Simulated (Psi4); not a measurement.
# BCl2O (SMILES [O]B(Cl)Cl): U-wB97M-V/def2-TZVP (sweep point 3)

Aim: the vertical ionisation energy of BCl2O at U-wB97M-V/def2-TZVP (sweep point 3), from 2 runs. The job is set up through a Python script.

Program for the calculation: Psi4 1.11.

## (1) The molecule

The species is BCl2O (4 atoms), meant as a doublet with charge 0. As SMILES, `[O]B(Cl)Cl`. The shape is that of a PBE0-D4/def2-TZVP optimisation.

Bond lengths: O1–B2 1.328 Å, B2–Cl3 1.744 Å, B2–Cl4 1.744 Å. Angles: O1–B2–Cl3 117.7°, O1–B2–Cl4 117.7°, Cl3–B2–Cl4 124.6°.

## (2) A single-point energy at U-wB97M-V/def2-TZVP (sweep point 3)

Input file calc.py:

```python
import psi4

psi4.set_memory('1600 MB')
psi4.set_num_threads(1)
psi4.set_output_file('psi4.out', False)

molecule = psi4.geometry("""
0 2
O      0.159300    -1.173100    -0.780100
B      0.021500    -0.075700    -0.045700
Cl    -1.514200     0.187800     0.737800
Cl     1.388900     1.000900     0.067700
symmetry c1
""")

psi4.set_options({
    'reference': 'uks',
    'puream': True,
    'scf_type': 'pk',
    'dft_radial_points': 99,
    'dft_spherical_points': 590,
    'maxiter': 100,
})

e_tot = psi4.energy("wb97m-v/def2-TZVP", molecule=molecule)
print(f'total energy {e_tot:.8f} hartree = {e_tot * 27.211386:.5f} eV')
```

The run is started by

```bash
$ python calc.py
```

psi4.out:

```text
[...]
  Running in c1 symmetry.
[...]
  Nuclear repulsion =  171.614520346409535
[...]
  Multiplicity = 2
[...]
  Nalpha       = 24
  Nbeta        = 23
[...]
    Number of basis functions: 136
[...]
   @UKS iter   1: -1020.19920831212221   -2.19531e-01   5.91255e-03 ADIIS/DIIS
[...]
   @UKS iter  12: -1020.52913221978065   -1.01900e-07   2.00093e-07 DIIS
[...]
   @S^2 Observed:                7.547943875E-01
[...]
    Orbital Energies [Eh]
    ---------------------
    Alpha Occupied:
       1A   -101.900049     2A   -101.900048     3A    -19.439094
       4A     -9.674034     5A     -9.674026     6A     -7.377061
       7A     -7.377060     8A     -7.371540     9A     -7.371539
      10A     -7.371207    11A     -7.371203    12A     -7.026508
      13A     -1.197563    14A     -1.000083    15A     -0.977153
      16A     -0.647064    17A     -0.615324    18A     -0.581672
      19A     -0.557324    20A     -0.497224    21A     -0.466475
      22A     -0.465635    23A     -0.451039    24A     -0.436233
    Alpha Virtual:
      25A      0.057503    26A      0.087209    27A      0.143280
[...]
  @UKS Final Energy: -1020.52913221978065
   => Energetics <=
    Nuclear Repulsion Energy =            171.6145203464095346
    One-Electron Energy =               -1748.4793091437186376
    Two-Electron Energy =                 608.9593340017001992
    DFT Exchange-Correlation Energy =     -52.8176258650834782
    Empirical Dispersion Energy =           0.0000000000000000
    VV10 Nonlocal Energy =                  0.1939484409117613
    Total Energy =                      -1020.5291322197806494
[...]
 Multipole Moments:
 ------------------------------------------------------------------------------------
     Multipole            Electronic (a.u.)      Nuclear  (a.u.)        Total (a.u.)
 ------------------------------------------------------------------------------------
 L = 1.  Multiply by 2.5417464519 to convert [e a0] to [Debye]
 Dipole X            :         -0.0739089            0.0491758           -0.0247330
 Dipole Y            :          0.5885649           -0.3916392            0.1969257
 Dipole Z            :          0.3938616           -0.2620850            0.1317765
 Magnitude           :                                                    0.2382362
[...]
```

On the terminal:

```text
total energy -1020.52913222 hartree = -27770.01214 eV
```

It took 84 s on 1 thread of Intel Xeon Platinum 8488C (Sapphire Rapids), shared host; peak memory 1.1 GiB.

## (3) The singlet cation

Input file calc.py:

```python
import psi4

psi4.set_memory(1600000000)
psi4.set_num_threads(1)
psi4.core.set_output_file('output.dat', False)

geom = psi4.geometry("""
1 1
O      0.159300    -1.173100    -0.780100
B      0.021500    -0.075700    -0.045700
Cl    -1.514200     0.187800     0.737800
Cl     1.388900     1.000900     0.067700
symmetry c1
""")

psi4.set_options({
    'basis': 'def2-TZVP',
    'puream': True,
    'scf_type': 'pk',
    'dft_radial_points': 99,
    'dft_spherical_points': 590,
})

result = psi4.energy('wb97m-v')
print('E =', round(result, 9))
```

The run is started by

```bash
$ python calc.py
```

output.dat:

```text
[...]
  Running in c1 symmetry.
[...]
  Nuclear repulsion =  171.614520346409535
[...]
  Multiplicity = 1
[...]
  Nalpha       = 23
  Nbeta        = 23
[...]
    Number of basis functions: 136
[...]
   @RKS iter   1: -1019.70850991260068    2.71167e-01   5.81653e-03 ADIIS/DIIS
[...]
   @RKS iter  11: -1020.04939305713719   -1.26874e-07   5.18512e-07 DIIS
[...]
    Orbital Energies [Eh]
    ---------------------
    Doubly Occupied:
       1A   -102.188935     2A   -102.188915     3A    -19.736981
       4A     -9.958498     5A     -9.958483     6A     -7.661806
       7A     -7.661790     8A     -7.657217     9A     -7.657202
      10A     -7.654158    11A     -7.654143    12A     -7.287096
      13A     -1.443092    14A     -1.258879    15A     -1.237407
      16A     -0.897826    17A     -0.834624    18A     -0.828316
      19A     -0.807182    20A     -0.716851    21A     -0.702470
      22A     -0.700903    23A     -0.700149
[...]
  @RKS Final Energy: -1020.04939305713719
   => Energetics <=
    Nuclear Repulsion Energy =            171.6145203464095346
    One-Electron Energy =               -1735.6301807784893754
    Two-Electron Energy =                 596.3579621801154644
    DFT Exchange-Correlation Energy =     -52.5829333836970605
    Empirical Dispersion Energy =           0.0000000000000000
    VV10 Nonlocal Energy =                  0.1912385785242691
    Total Energy =                      -1020.0493930571371948
[...]
 Multipole Moments:
 ------------------------------------------------------------------------------------
     Multipole            Electronic (a.u.)      Nuclear  (a.u.)        Total (a.u.)
 ------------------------------------------------------------------------------------
 L = 1.  Multiply by 2.5417464519 to convert [e a0] to [Debye]
 Dipole X            :         -0.0775860            0.0491758           -0.0284102
 Dipole Y            :          0.6164850           -0.3916392            0.2248458
 Dipole Z            :          0.4126148           -0.2620850            0.1505298
 Magnitude           :                                                    0.2720698
[...]
```

On the terminal:

```text
E = -1020.049393057
```

It took 78 s on 1 thread of Intel Xeon Platinum 8488C (Sapphire Rapids), shared host; peak memory 1.1 GiB.

## (4) Results

Level: U-wB97M-V/def2-TZVP (sweep point 3).

```
                                          quantity           value
                       doublet BCl2O: total energy  -1020.52913 Eh
                      doublet BCl2O: dipole moment          0.61 D
 doublet BCl2O: HOMO energy (highest over α and β)       -11.87 eV
  doublet BCl2O: LUMO energy (lowest over α and β)        -3.26 eV
                               doublet BCl2O: ⟨S²⟩           0.755
                      singlet cation: total energy  -1020.04939 Eh
                       singlet cation: HOMO energy       -19.05 eV
                       singlet cation: LUMO energy       -12.73 eV
                     singlet cation: HOMO–LUMO gap         6.32 eV
vertical ionisation energy (to the singlet cation)       13.054 eV
```

Removing an electron at fixed nuclei costs 13.05 eV (301 kcal/mol). Only the singlet of the ionised species was computed; a triplet could lie lower.
